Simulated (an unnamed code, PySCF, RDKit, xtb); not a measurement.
**Which structure has the formula C2H2AlFMg?**

Only the formula C2H2AlFMg is given. Aim: find the structure of lowest free energy at 298.15 K, then its properties.

Plan: many cheap relaxations first (GFN2-xTB), then density-functional screening, relaxation at B3LYP/6-31G*, vibrations and a final energy. The numbers are computed, not measured.

7 further runs of the same task are left out: 7 set aside as unsound or not needed.

## (1) Candidates

All bonding patterns within simple valence rules are listed by program: one Lewis structure each, at most two rings and one unusual centre or charged pair. O–O, O–halogen and N–halogen bonds and N–N–N chains are not drawn. That gives 27 candidates, of which 1 could not be built in three dimensions.

c115 [F][Mg][Al]1[CH]=[CH]1; c137 F[C@]12[Mg][C@@H]1[AlH]2; c142 F[C@@]12[Mg][C@@H]1[AlH]2; c153 [F][Mg][C]1=[CH][AlH]1; c158 F[C]1=[C]([AlH2])[Mg]1; c180 FC#[C][AlH][MgH]; c264 [F][AlH][C]#[C][MgH]; c276 [F][AlH][C]1=[CH][Mg]1; c280 F[C@H]1[C@@H]2[Mg][Al]12; c332 C#[C][Mg][AlH][F]; c408 F[C]1=[CH][Al]1[MgH]; c430 C#[C][Al]([F])[MgH]; c436 FC#[C][Mg][AlH2]; c462 F/C=[C]1/[Mg][AlH]1; c476 [F][Mg][C]#[C][AlH2]; c500 C#[C][AlH][Mg][F]; c504 [F][Al]1[CH]=[CH][Mg]1; c523 F[C]1=[C]([MgH])[AlH]1; c669 F[C@]12[CH2][Al]1[Mg]2; c799 F[C]1=[CH][Mg][AlH]1; c803 F[C]1=[CH][AlH][Mg]1; c849 [F][Al]1[C@@H]2[Mg][C@@H]21; c880 [F][Al]1[CH]=[C]1[MgH]; c909 F/C=[C]1\[Mg][AlH]1; c915 F[C@@H]1[C@@H]2[Mg][Al]12; c967 C=[C]1[Mg][Al]1[F].

Candidates are built by distance geometry, with a force field where one applies, in up to four conformers (letters a to d). 6 starts with atoms placed at random are added, to find patterns that the rules miss.

**Question.** With final energies at CCSD(T)/def2-SVP + MP2/def2-TZVPP - MP2/def2-SVP, which structure will this search put lowest in free energy, and by what margin?

| quantity | value |
| --- | --- |
| lowest structure found | [F][AlH][C]#[C][MgH], singlet, Cs |
| next finalist | [C]1[C][AlH][F][MgH]1 ‡, singlet, 4.0 kcal/mol higher in G |
| share at equilibrium, among the finalists | 99.9 % |
| harmonic wavenumbers, lowest and highest (B3LYP/6-31G*) | 64 and 2143 cm⁻¹ |
| rotational constants, same geometry | 0.6709, 0.03033, 0.02902 cm⁻¹ |
| dipole moment (PBE0/def2-TZVPD) | 2.24 D |
| HOMO energy (PBE0/def2-TZVPD) | -7.86 eV |
| LUMO energy (PBE0/def2-TZVPD) | -1.60 eV |
| HOMO–LUMO gap (PBE0/def2-TZVPD) | 6.26 eV |
| lowest excitation (TD-CAM-B3LYP/def2-SVPD) | 4.66 eV (f = 0.000) |
| lowest triplet excitation, same level, Tamm-Dancoff | 4.10 eV |
| vertical ionisation energy | 9.77 eV |
| vertical electron affinity | 0.28 eV |
| vertical triplet less singlet | +4.05 eV |

`[F][AlH][C]#[C][MgH]` comes out lowest. Among the finalists first place is clear (4.0 kcal/mol); structures outside the list aren't covered. B3LYP/6-31G*, HF/def2-SVP and MP2/def2-SVP already put its bonding pattern lowest among the structures in one piece. Lowest found is not proven lowest: the search is finite, and each finalist counts with one conformer. Patterns outside the rules of the enumeration were met only by chance. Bonds to the alkali or alkaline-earth atom are largely ionic, and its place along soft bends is ill-defined.

‡ marks the bonded skeleton alone, with all bonds drawn single: no Lewis structure was assigned that passes a check against the bond lengths.
